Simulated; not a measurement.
# FeB2: a trial structure relaxed, part 2 of 3

Where does FeB2 go from the start given, CaCl2 type (Pnnm, No. 58)?

DFT PBE, scalar-relativistic, plane waves, PAW. Earlier steps stand in the parts before.

## 3. Rough relaxation on the coarse mesh

input.yaml reads:

```yaml
crystal:
  lattice:
    - [4.0046264336, 0.0, 0.0]
    - [0.0, 4.1265621743, 0.0]
    - [0.0, 0.0, 2.695421638]
  atoms:
    - { symbol: Fe, position: [0.5, 0.5, 0.5] }
    - { symbol: Fe, position: [0.0, 0.0, 0.0] }
    - { symbol: B, position: [0.225, 0.825, 0.5] }
    - { symbol: B, position: [0.725, 0.675, 0.0] }
    - { symbol: B, position: [0.775, 0.175, 0.5] }
    - { symbol: B, position: [0.275, 0.325, 0.0] }
basis:
  ecutwfc: 420
kpoints:
  mp_grid: { grid: [4, 4, 6] }
hamiltonian:
  xc: pbe
scf:
  occupations: { method: gaussian, width: 0.1 }
  lower_state_search: "off"
output:
  forces: true
  stress: true
  eigenvalues: true
relax:
  adjacent_minimum: "off"
  f_tol: 0.04
  max_steps: 70
  cell: { stress_tol: 0.4 }
```

Started as:

```bash
dft run input.yaml --threads 1 --pin off --max-ram 2560MiB --backend cpu --events-out ev --progress --plain --runs-dir out
```

The log of the run:

```text
Warning: RAYON_NUM_THREADS=1 ignored (pool sized by the plan → 1); use --threads N
Engine: dft, x86_64-unknown-linux-gnu
Pseudopotentials: kind: paw
Pseudopotential: Fe, paw, valence charge 16, recommended cutoff 420 eV (normal), Fe.paw
Pseudopotential: B, paw, valence charge 3, recommended cutoff 420 eV (normal), B.paw
Functional definition: PBE
  parameter kappa = 0.804
  parameter beta = 0.06672455060314922
  exchange = pbe_x(kappa = kappa, mu = beta*pi^2/3)
  correlation = pbe_c(beta = beta)
Crystal: 6 atoms, lattice volume = 44.543 Å³
Basis set: ecut = 420 eV, 873 PW (Γ), exchange–correlation on 54×60×40 points (8 copies of the dense FFT grid, shifted against one another)
Bands: 28, of which v1, the nominal top of the filled ones, is band 22 counted from 1 (21 counted from 0)
Symmetry: 8 space group operations
Space group: Pnnm (ITA 58), of the structure as read, at distance tolerance 3.5e-5 Å
k-points: 36 of 96
Non-local potential: Fe, projectors of the file, l = 0: 3, l = 1: 2, l = 2: 3, l = 3: 1
Non-local potential: B, projectors of the file, l = 0: 2, l = 1: 2, l = 2: 1
PAW form: soft (Blöchl's): semilocal exchange-correlation on the pseudo side does not see the compensation charge
PAW one-centre angular grid: Fe, 590 points (default); XC on 64 Gauss nodes
PAW one-centre angular grid: B, 110 points (default); XC on 64 Gauss nodes
Initial density: superposition of atomic densities (neutral atoms: chi_scale 0, normalization atom), corrected by the library's trained network
Initial wavefunctions: pseudopotential atomic-orbital guess
Functional: x = pbe(κ = 0.804, μ = 0.2195149727645171), c = pbe(β = 0.06672455060314922)
SCF iter   1: F=—  HF=-9573.201364 eV  |F-HF|=—  |Δ(HF+E_count)|=         —  Δρ=2.94e-2  dr2=1.90e-1  ethr=1.77e-3  ⟨swp⟩=5.2  Hψ=3963  notcnv=0
preconditioner: auto → Kerker (q_TF=auto, 2.723 Å⁻¹)  [metal: Δε(μ)=0.045 eV  Ē_g=7.359 eV  σ=0.100 eV  W_gap=0.24  n_scr=10 (ndim 8)  ℏωp=29.4 eV  f_vac=0.000  D(μ)=2.05/eV (n_scr^D=18)]
SCF iter   2: F=—  HF=-9573.156203 eV  |F-HF|=—  |Δ(HF+E_count)|=   4.52e-2  Δρ=1.41e-2  dr2=5.56e-2  ethr=4.32e-4  ⟨swp⟩=2.0  Hψ=1422  notcnv=0  defer=27
SCF iter   3: F=—  HF=-9573.136323 eV  |F-HF|=—  |Δ(HF+E_count)|=   1.99e-2  Δρ=2.89e-3  dr2=3.52e-3  ethr=1.26e-4  ⟨swp⟩=2.2  Hψ=1497  notcnv=0  defer=27
SCF iter   4: F=—  HF=-9573.135143 eV  |F-HF|=—  |Δ(HF+E_count)|=   1.18e-3  Δρ=9.48e-4  dr2=5.37e-4  ethr=7.99e-6  ⟨swp⟩=2.1  Hψ=1527  notcnv=0  defer=27
SCF iter   5: F=—  HF=-9573.135047 eV  |F-HF|=—  |Δ(HF+E_count)|=   9.56e-5  Δρ=2.67e-4  dr2=2.38e-5  ethr=1.22e-6  ⟨swp⟩=2.3  Hψ=1401  notcnv=0  defer=27
SCF iter   6: F=—  HF=-9573.135073 eV  |F-HF|=—  |Δ(HF+E_count)|=   2.53e-5  Δρ=9.30e-5  dr2=2.34e-6  ethr=5.41e-8  ⟨swp⟩=2.6  Hψ=1607  notcnv=0  defer=31
SCF iter   7: F=—  HF=-9573.135073 eV  |F-HF|=—  |Δ(HF+E_count)|=   2.02e-7  Δρ=2.24e-5  dr2=1.83e-7  ethr=5.33e-9  ⟨swp⟩=2.0  Hψ=1349  notcnv=0  defer=31
SCF iter   8: F=-9573.135073 eV  HF=-9573.135073 eV  |F-HF|=8.60e-9  |Δ(HF+E_count)|=   1.56e-8  Δρ=6.89e-6  dr2=1.17e-8  ethr=2.27e-10  ⟨swp⟩=7.3  Hψ=3857  notcnv=0
SCF 1 converged in 8 iterations: F = -9573.135073 eV  dr2 = 1.17e-8
relax step   1: F+E_penalty+E_count = -9573.13507282 eV  Δ(F+E_penalty+E_count) = +0.000e0 eV  max|allowed force component| = 1.271e0 eV/Å  Δτ_max = 0.0000 Å  P = +102.435 GPa  Ω = 44.543 Å³  (8 SCF iters, dr2 threshold 1.00e-7 eV, accepted)
[... from here on, the SCF cycles and remarks between the steps are left out ...]
relax step   2: F+E_penalty+E_count = -9575.52707059 eV  Δ(F+E_penalty+E_count) = -2.392e0 eV  max|allowed force component| = 1.069e0 eV/Å  Δτ_max = 0.0075 Å  P = +58.968 GPa  Ω = 49.126 Å³  energy of the carried Pulay correction = -1.181e-2 eV  (6 SCF iters, dr2 threshold 6.00e-7 eV, accepted)
relax step   3: F+E_penalty+E_count = -9576.96624443 eV  Δ(F+E_penalty+E_count) = -1.439e0 eV  max|allowed force component| = 5.786e-1 eV/Å  Δτ_max = 0.0241 Å  P = +27.474 GPa  Ω = 53.812 Å³  energy of the carried Pulay correction = -2.275e-2 eV  (7 SCF iters, dr2 threshold 6.00e-7 eV, accepted)
relax step   4: F+E_penalty+E_count = -9577.58658113 eV  Δ(F+E_penalty+E_count) = -6.203e-1 eV  max|allowed force component| = 1.628e-1 eV/Å  Δτ_max = 0.0272 Å  P = +8.027 GPa  Ω = 57.539 Å³  energy of the carried Pulay correction = -3.074e-2 eV  (7 SCF iters, dr2 threshold 6.00e-7 eV, accepted)
relax step   5: F+E_penalty+E_count = -9577.77989306 eV  Δ(F+E_penalty+E_count) = -1.933e-1 eV  max|allowed force component| = 8.080e-2 eV/Å  Δτ_max = 0.0226 Å  P = -1.181 GPa  Ω = 59.263 Å³  energy of the carried Pulay correction = -3.425e-2 eV  (7 SCF iters, dr2 threshold 6.00e-7 eV, accepted)
relax step   6: F+E_penalty+E_count = -9577.86192479 eV  Δ(F+E_penalty+E_count) = -8.203e-2 eV  max|allowed force component| = 6.048e-2 eV/Å  Δτ_max = 0.0448 Å  P = +0.185 GPa  Ω = 58.759 Å³  energy of the carried Pulay correction = -3.323e-2 eV  (7 SCF iters, dr2 threshold 6.00e-7 eV, accepted)
relax step   7: F+E_penalty+E_count = -9577.99417944 eV  Δ(F+E_penalty+E_count) = -1.323e-1 eV  max|allowed force component| = 1.292e-1 eV/Å  Δτ_max = 0.0521 Å  P = -3.629 GPa  Ω = 59.114 Å³  energy of the carried Pulay correction = -3.395e-2 eV  (6 SCF iters, dr2 threshold 6.00e-7 eV, accepted)
relax step   8: F+E_penalty+E_count = -9578.22048845 eV  Δ(F+E_penalty+E_count) = -2.263e-1 eV  max|allowed force component| = 1.947e-1 eV/Å  Δτ_max = 0.0436 Å  P = -3.257 GPa  Ω = 58.086 Å³  energy of the carried Pulay correction = -3.186e-2 eV  (7 SCF iters, dr2 threshold 6.00e-7 eV, accepted)
relax step   9: F+E_penalty+E_count = -9578.39323397 eV  Δ(F+E_penalty+E_count) = -1.727e-1 eV  max|allowed force component| = 2.534e-1 eV/Å  Δτ_max = 0.0366 Å  P = -2.780 GPa  Ω = 56.894 Å³  energy of the carried Pulay correction = -2.940e-2 eV  (8 SCF iters, dr2 threshold 6.00e-7 eV, accepted)
relax step  10: F+E_penalty+E_count = -9578.23508243 eV  Δ(F+E_penalty+E_count) = +1.582e-1 eV  max|allowed force component| = 6.040e-1 eV/Å  Δτ_max = 0.0745 Å  P = +17.116 GPa  Ω = 53.562 Å³  energy of the carried Pulay correction = -2.219e-2 eV  (7 SCF iters, dr2 threshold 6.00e-7 eV, rejected (line search))
relax step  11: F+E_penalty+E_count = -9578.43487702 eV  Δ(F+E_penalty+E_count) = -4.164e-2 eV  max|allowed force component| = 5.511e-2 eV/Å  Δτ_max = 0.0107 Å  P = -0.456 GPa  Ω = 56.531 Å³  energy of the carried Pulay correction = -2.863e-2 eV  (11 SCF iters, accepted)
relax step  12: F+E_penalty+E_count = -9578.44162138 eV  Δ(F+E_penalty+E_count) = -6.744e-3 eV  max|allowed force component| = 4.133e-3 eV/Å  Δτ_max = 0.0119 Å  P = -0.059 GPa  Ω = 56.397 Å³  energy of the carried Pulay correction = -2.835e-2 eV  (6 SCF iters, dr2 threshold 6.00e-7 eV, accepted)
relax step  13: F+E_penalty+E_count = -9579.18357751 eV  Δ(F+E_penalty+E_count) = -7.420e-1 eV  max|allowed force component| = 5.758e-2 eV/Å  Δτ_max = 0.0000 Å  P = +14.162 GPa  Ω = 56.397 Å³  stress off target by 2.23e1 GPa  SCF on the basis re-selected at this cell (its energy is not comparable with the rows above)  (7 SCF iters)
relax step  14: F+E_penalty+E_count = -9579.44072275 eV  Δ(F+E_penalty+E_count) = -2.571e-1 eV  max|allowed force component| = 1.103e-1 eV/Å  Δτ_max = 0.0147 Å  P = +5.810 GPa  Ω = 58.687 Å³  energy of the carried Pulay correction = -4.133e-3 eV  (6 SCF iters, dr2 threshold 6.00e-7 eV, accepted)
relax step  15: F+E_penalty+E_count = -9579.51476421 eV  Δ(F+E_penalty+E_count) = -7.404e-2 eV  max|allowed force component| = 6.911e-2 eV/Å  Δτ_max = 0.0047 Å  P = -0.544 GPa  Ω = 60.647 Å³  energy of the carried Pulay correction = -9.255e-3 eV  (7 SCF iters, dr2 threshold 6.00e-7 eV, accepted)
relax step  16: F+E_penalty+E_count = -9579.52062952 eV  Δ(F+E_penalty+E_count) = -5.865e-3 eV  max|allowed force component| = 1.487e-2 eV/Å  Δτ_max = 0.0090 Å  P = +0.010 GPa  Ω = 60.328 Å³  energy of the carried Pulay correction = -8.349e-3 eV  (7 SCF iters, dr2 threshold 6.00e-7 eV, accepted)
relax step  17: F+E_penalty+E_count = -9579.52327232 eV  Δ(F+E_penalty+E_count) = -2.643e-3 eV  max|allowed force component| = 2.209e-2 eV/Å  Δτ_max = 0.0015 Å  P = -0.132 GPa  Ω = 60.275 Å³  energy of the carried Pulay correction = -8.261e-3 eV  (6 SCF iters, dr2 threshold 6.00e-7 eV, accepted)
relax step  18: F+E_penalty+E_count = -9579.52722177 eV  Δ(F+E_penalty+E_count) = -3.949e-3 eV  max|allowed force component| = 2.689e-2 eV/Å  Δτ_max = 0.0015 Å  P = -0.199 GPa  Ω = 60.166 Å³  energy of the carried Pulay correction = -8.027e-3 eV  (6 SCF iters, dr2 threshold 6.00e-7 eV, accepted)
relax step  19: F+E_penalty+E_count = -9579.55888104 eV  Δ(F+E_penalty+E_count) = -3.166e-2 eV  max|allowed force component| = 3.102e-2 eV/Å  Δτ_max = 0.0075 Å  P = -0.693 GPa  Ω = 59.517 Å³  energy of the carried Pulay correction = -6.656e-3 eV  (7 SCF iters, dr2 threshold 6.00e-7 eV, accepted)
relax step  20: F+E_penalty+E_count = -9579.60067396 eV  Δ(F+E_penalty+E_count) = -4.179e-2 eV  max|allowed force component| = 2.588e-2 eV/Å  Δτ_max = 0.0053 Å  P = -0.884 GPa  Ω = 58.621 Å³  energy of the carried Pulay correction = -4.879e-3 eV  (7 SCF iters, dr2 threshold 6.00e-7 eV, accepted)
relax step  21: F+E_penalty+E_count = -9579.62956901 eV  Δ(F+E_penalty+E_count) = -2.890e-2 eV  max|allowed force component| = 7.231e-2 eV/Å  Δτ_max = 0.0046 Å  P = -1.027 GPa  Ω = 57.953 Å³  energy of the carried Pulay correction = -3.682e-3 eV  (7 SCF iters, dr2 threshold 6.00e-7 eV, accepted)
relax step  22: F+E_penalty+E_count = -9579.67815120 eV  Δ(F+E_penalty+E_count) = -4.858e-2 eV  max|allowed force component| = 1.092e-1 eV/Å  Δτ_max = 0.0028 Å  P = -1.250 GPa  Ω = 57.118 Å³  energy of the carried Pulay correction = -2.391e-3 eV  (7 SCF iters, dr2 threshold 6.00e-7 eV, accepted)
relax step  23: F+E_penalty+E_count = -9579.75367245 eV  Δ(F+E_penalty+E_count) = -7.552e-2 eV  max|allowed force component| = 1.298e-1 eV/Å  Δτ_max = 0.0023 Å  P = -1.132 GPa  Ω = 56.098 Å³  energy of the carried Pulay correction = -1.067e-3 eV  (6 SCF iters, dr2 threshold 6.00e-7 eV, accepted)
relax step  24: F+E_penalty+E_count = -9579.88388742 eV  Δ(F+E_penalty+E_count) = -1.302e-1 eV  max|allowed force component| = 7.964e-2 eV/Å  Δτ_max = 0.0148 Å  P = +0.811 GPa  Ω = 54.789 Å³  energy of the carried Pulay correction = +3.171e-4 eV  (6 SCF iters, dr2 threshold 6.00e-7 eV, accepted)
relax step  25: F+E_penalty+E_count = -9580.04082275 eV  Δ(F+E_penalty+E_count) = -1.569e-1 eV  max|allowed force component| = 3.652e-1 eV/Å  Δτ_max = 0.0334 Å  P = -1.937 GPa  Ω = 53.635 Å³  energy of the carried Pulay correction = +1.135e-3 eV  (7 SCF iters, dr2 threshold 6.00e-7 eV, accepted)
relax step  26: F+E_penalty+E_count = -9580.38912863 eV  Δ(F+E_penalty+E_count) = -3.483e-1 eV  max|allowed force component| = 4.868e-1 eV/Å  Δτ_max = 0.0256 Å  P = -1.634 GPa  Ω = 52.308 Å³  energy of the carried Pulay correction = +1.914e-3 eV  (6 SCF iters, dr2 threshold 6.00e-7 eV, accepted)
relax step  27: F+E_penalty+E_count = -9580.95840001 eV  Δ(F+E_penalty+E_count) = -5.693e-1 eV  max|allowed force component| = 6.563e-1 eV/Å  Δτ_max = 0.0272 Å  P = -2.113 GPa  Ω = 50.860 Å³  energy of the carried Pulay correction = +2.523e-3 eV  (7 SCF iters, dr2 threshold 6.00e-7 eV, accepted)
relax step  28: F+E_penalty+E_count = -9581.67442799 eV  Δ(F+E_penalty+E_count) = -7.160e-1 eV  max|allowed force component| = 8.544e-1 eV/Å  Δτ_max = 0.0286 Å  P = -2.036 GPa  Ω = 49.138 Å³  energy of the carried Pulay correction = +3.007e-3 eV  (8 SCF iters, dr2 threshold 6.00e-7 eV, accepted)
relax step  29: F+E_penalty+E_count = -9582.38937249 eV  Δ(F+E_penalty+E_count) = -7.149e-1 eV  max|allowed force component| = 1.010e0 eV/Å  Δτ_max = 0.0304 Å  P = -0.807 GPa  Ω = 47.288 Å³  energy of the carried Pulay correction = +3.305e-3 eV  (8 SCF iters, dr2 threshold 6.00e-7 eV, accepted)
relax step  30: F+E_penalty+E_count = -9582.91515314 eV  Δ(F+E_penalty+E_count) = -5.258e-1 eV  max|allowed force component| = 1.083e0 eV/Å  Δτ_max = 0.0644 Å  P = +1.475 GPa  Ω = 45.553 Å³  energy of the carried Pulay correction = +3.428e-3 eV  (7 SCF iters, dr2 threshold 6.00e-7 eV, accepted)
relax step  31: F+E_penalty+E_count = -9583.57884491 eV  Δ(F+E_penalty+E_count) = -6.637e-1 eV  max|allowed force component| = 1.064e0 eV/Å  Δτ_max = 0.2000 Å  P = +2.128 GPa  Ω = 44.762 Å³  energy of the carried Pulay correction = +3.512e-3 eV  (7 SCF iters, dr2 threshold 6.00e-7 eV, accepted)
relax step  32: F+E_penalty+E_count = -9584.25854923 eV  Δ(F+E_penalty+E_count) = -6.797e-1 eV  max|allowed force component| = 9.978e-1 eV/Å  Δτ_max = 0.1950 Å  P = +0.399 GPa  Ω = 44.521 Å³  energy of the carried Pulay correction = +3.563e-3 eV  (7 SCF iters, dr2 threshold 6.00e-7 eV, accepted)
relax step  33: F+E_penalty+E_count = -9584.75402444 eV  Δ(F+E_penalty+E_count) = -4.955e-1 eV  max|allowed force component| = 4.878e-1 eV/Å  Δτ_max = 0.1950 Å  P = -2.685 GPa  Ω = 44.986 Å³  energy of the carried Pulay correction = +3.629e-3 eV  (6 SCF iters, dr2 threshold 6.00e-7 eV, accepted)
relax step  34: F+E_penalty+E_count = -9584.82949988 eV  Δ(F+E_penalty+E_count) = -7.548e-2 eV  max|allowed force component| = 1.383e-2 eV/Å  Δτ_max = 0.1110 Å  P = +0.748 GPa  Ω = 44.532 Å³  energy of the carried Pulay correction = +3.707e-3 eV  (7 SCF iters, dr2 threshold 6.00e-7 eV, accepted)
relax step  35: F+E_penalty+E_count = -9584.82987598 eV  Δ(F+E_penalty+E_count) = -3.761e-4 eV  max|allowed force component| = 4.767e-3 eV/Å  Δτ_max = 0.0032 Å  P = -0.252 GPa  Ω = 44.620 Å³  energy of the carried Pulay correction = +3.683e-3 eV  (6 SCF iters, dr2 threshold 6.00e-7 eV, accepted)
relax step  36: F+E_penalty+E_count = -9584.82993474 eV  Δ(F+E_penalty+E_count) = -5.876e-5 eV  max|allowed force component| = 9.986e-5 eV/Å  Δτ_max = 0.0003 Å  P = -0.005 GPa  Ω = 44.599 Å³  energy of the carried Pulay correction = +3.689e-3 eV  (6 SCF iters, dr2 threshold 6.00e-7 eV, accepted)
relax step  37: F+E_penalty+E_count = -9585.18538807 eV  Δ(F+E_penalty+E_count) = -3.555e-1 eV  max|allowed force component| = 4.062e-2 eV/Å  Δτ_max = 0.0000 Å  P = +8.838 GPa  Ω = 44.599 Å³  stress off target by 1.62e1 GPa  SCF on the basis re-selected at this cell (its energy is not comparable with the rows above)  (6 SCF iters)
relax step  38: F+E_penalty+E_count = -9585.24502239 eV  Δ(F+E_penalty+E_count) = -5.963e-2 eV  max|allowed force component| = 2.570e-3 eV/Å  Δτ_max = 0.0054 Å  P = +1.647 GPa  Ω = 45.530 Å³  energy of the carried Pulay correction = -1.534e-3 eV  (6 SCF iters, dr2 threshold 6.00e-7 eV, accepted)
relax step  39: F+E_penalty+E_count = -9585.24687484 eV  Δ(F+E_penalty+E_count) = -1.852e-3 eV  max|allowed force component| = 6.663e-4 eV/Å  Δτ_max = 0.0008 Å  P = +0.015 GPa  Ω = 45.757 Å³  energy of the carried Pulay correction = -1.904e-3 eV  (6 SCF iters, dr2 threshold 6.00e-7 eV, accepted)
relax step  40: F+E_penalty+E_count = -9585.24909719 eV  Δ(F+E_penalty+E_count) = -2.222e-3 eV  max|allowed force component| = 1.150e-3 eV/Å  Δτ_max = 0.0000 Å  P = +0.077 GPa  Ω = 45.757 Å³  stress off target by 2.53e-1 GPa  SCF on the basis re-selected at this cell (its energy is not comparable with the rows above)  (6 SCF iters)
basis re-selected at this cell: Δ(F+E_penalty+E_count) = -2.222e-3 eV, ΔP = +0.061 GPa vs the last step (what re-selecting the basis moved, of the pressure what is left beyond the Pulay correction that the steps carried, after the strain that the cell walked since its last selection, with what the two solves' SCF thresholds leave and, on support functions, any second-order correction that the steps lacked; it is no measure of the basis error at this ecutwfc). The dense FFT grid was sized anew with the basis: this SCF ran on 18×45×18 points, the steps before it on 20×45×18, so part of this shift can come from that change (see relax.cell in the input reference). This SCF's stress stands 2.53e-1 GPa from its target on what of the cell is left free (relax.cell.stress_tol is 4.00e-1 GPa) and its largest allowed force component is 1.15e-3 eV/Å (relax.f_tol is 4.00e-2 eV/Å): within both
SCF converged after 6 iterations
Free energy (F): -9585.249097 eV
Harris-Foulkes:  -9585.249097 eV  (|F-HF|=5.28e-11)
Internal energy: -9585.243884 eV  (E = F + TS)
E sigma→0 (E₀):  -9585.246491 eV
Entropy (-TS):   -0.005213 eV (-0.869 meV/atom)
Fermi energy:    15.352077 eV
--- Per-component energies (eV) ---
  E_band       = -430.926803
  E_kinetic    = 908.717241
  E_local      = -5113.459563  (includes V_loc(G=0)·N_el)
  E_nonlocal   = 463.436131
  E_hartree    = 2182.842994
  E_xc         = -370.821345
  E_vxc        = -465.127839  (∫ρ·V_xc dr)
  E_paw        = -3035.713364  (= ΣΔE_a)
  E_vpaw       = -590.179752  (= ΣTr[D̂ρ^β])
  E_aug_tail   = 0.001561  (compensation charges beyond the density's cutoff)
  E_ewald      = -4620.247539
  E_smearing   = -0.005213  (= −TS)
  E_closure    = 0.000000  (closes the sum)
  Σ components = -9585.249097   (vs F -9585.249097, Δ=0.00e0)
--- Forces (eV/Å), atoms counted from 1 ---
  atom   1  Fe    -0.00000000     0.00000000     0.00000000
  atom   2  Fe    -0.00000000     0.00000000     0.00000000
  atom   3  B      0.00002858     0.00115045     0.00000000
  atom   4  B      0.00002858    -0.00115045     0.00000000
  atom   5  B     -0.00002858    -0.00115045     0.00000000
  atom   6  B     -0.00002858     0.00115045     0.00000000
  max |Σ_I F_I| component: 1.73e-18 eV/Å
--- Stress (GPa, compression-positive) ---
       -0.048237       0.000000       0.000000
        0.000000       0.252530       0.000000
        0.000000       0.000000       0.025556
  P = ⅓ Tr σ = 0.0766 GPa (0.766 kbar)
--- Band table (eV; the first three rows and the last of 36) ---
  k-point 0: bands = ["-71.7340", "-71.7336", "-38.0900", "-38.0800", "-37.6064", "-37.6061", "-37.6047", "-37.6045", "1.2329", "3.0927", "7.3930", "11.7516", "11.7711", "12.0473", "12.1519", "12.4705", "12.9000", "13.1769", "14.2411", "14.2442", "14.6414", "14.6767", "15.4257", "15.4699", "18.9835", "18.9985", "23.1132", "23.5785"]
[... 3 lines left out ...]
--- Relaxed structure (37 steps of the walk, 36 accepted, 3 SCFs on fresh bases) ---
  F+E_penalty+E_count = -9585.24909719 eV   max|allowed force component| = 1.150e-3 eV/Å   (the final SCF, on the basis selected at the relaxed cell)
  cell:  # Å, volume = 45.7571 Å³
    - [2.691464662720941, 0.0, 0.0]
    - [0.0, 6.324267216097489, 0.0]
    - [0.0, 0.0, 2.688186702650982]
  atoms:
    - { symbol: Fe, position: [0.5, 0.5000000000000001, 0.5] }
    - { symbol: Fe, position: [-6.85868095107393e-19, 1.1385286869937545e-19, 0.0] }
    - { symbol: B, position: [-1.6640427750203842e-6, 0.7499638937505138, 0.5] }
    - { symbol: B, position: [0.49999833595722504, 0.7500361062494866, 0.0] }
    - { symbol: B, position: [1.0000016640427751, 0.2500361062494862, 0.5] }
    - { symbol: B, position: [0.500001664042775, 0.2499638937505138, 0.0] }
```

Run time: 2.2 min. Hardware: 1 thread of Intel Xeon Platinum 8375C at 2.90GHz (Ice Lake), shared host; peak memory 0.42 GiB.

The steps of the relaxation:

| step | E - E(step 1) (eV/cell) | largest force component (eV/Å) | pressure (GPa) | volume (Å³) |
| --- | --- | --- | --- | --- |
| 1 | 0.0000 | 1.2712 | 102.44 | 44.54 |
| 2 | -2.3920 | 1.0687 | 58.97 | 49.13 |
| 3 | -3.8312 | 0.5786 | 27.47 | 53.81 |
| 4 | -4.4515 | 0.1628 | 8.03 | 57.54 |
| 5 | -4.6448 | 0.0808 | -1.18 | 59.26 |
| 6 | -4.7269 | 0.0605 | 0.19 | 58.76 |
| 7 | -4.8591 | 0.1292 | -3.63 | 59.11 |
| 8 | -5.0854 | 0.1947 | -3.26 | 58.09 |
| 9 | -5.2582 | 0.2534 | -2.78 | 56.89 |
| 10 | -5.1000 | 0.6040 | 17.12 | 53.56 |
| 11 | -5.2998 | 0.0551 | -0.46 | 56.53 |
| 12 | -5.3065 | 0.0041 | -0.06 | 56.40 |
| 13 | -6.0485 | 0.0576 | 14.16 | 56.40 |
| 14 | -6.3057 | 0.1103 | 5.81 | 58.69 |
| 15 | -6.3797 | 0.0691 | -0.54 | 60.65 |
| 16 | -6.3856 | 0.0149 | 0.01 | 60.33 |
| 17 | -6.3882 | 0.0221 | -0.13 | 60.27 |
| 18 | -6.3921 | 0.0269 | -0.20 | 60.17 |
| 19 | -6.4238 | 0.0310 | -0.69 | 59.52 |
| 20 | -6.4656 | 0.0259 | -0.88 | 58.62 |
| 21 | -6.4945 | 0.0723 | -1.03 | 57.95 |
| 22 | -6.5431 | 0.1092 | -1.25 | 57.12 |
| 23 | -6.6186 | 0.1298 | -1.13 | 56.10 |
| 24 | -6.7488 | 0.0796 | 0.81 | 54.79 |
| 25 | -6.9057 | 0.3652 | -1.94 | 53.63 |
| 26 | -7.2541 | 0.4868 | -1.63 | 52.31 |
| 27 | -7.8233 | 0.6563 | -2.11 | 50.86 |
| 28 | -8.5394 | 0.8544 | -2.04 | 49.14 |
| 29 | -9.2543 | 1.0100 | -0.81 | 47.29 |
| 30 | -9.7801 | 1.0827 | 1.47 | 45.55 |
| 31 | -10.4438 | 1.0637 | 2.13 | 44.76 |
| 32 | -11.1235 | 0.9978 | 0.40 | 44.52 |
| 33 | -11.6190 | 0.4878 | -2.68 | 44.99 |
| 34 | -11.6944 | 0.0138 | 0.75 | 44.53 |
| 35 | -11.6948 | 0.0048 | -0.25 | 44.62 |
| 36 | -11.6949 | 0.0001 | 0.00 | 44.60 |
| 37 | -12.0503 | 0.0406 | 8.84 | 44.60 |
| 38 | -12.1099 | 0.0026 | 1.65 | 45.53 |
| 39 | -12.1118 | 0.0007 | 0.02 | 45.76 |
| 40 | -12.1140 | 0.0011 | 0.08 | 45.76 |

Step 1 is the start. Steps 13, 37, 40 each repeat the geometry before them on a plane-wave basis chosen anew, so the energy can jump there without any move. Step 10 was tried and not accepted.

|  | before | after | change |
| --- | --- | --- | --- |
| a (Å) | 4.005 | 2.691 | -32.8 % |
| b (Å) | 4.127 | 6.324 | +53.3 % |
| c (Å) | 2.695 | 2.688 | -0.3 % |
| volume (Å³/atom) | 7.42 | 7.63 | +2.7 % |
| shortest distance (Å) | 1.735 | 1.902 | +9.6 % |
| space group (0.01 Å) | Pnnm | I4/mmm | changed |

(Part 2 of 3 ends here.)
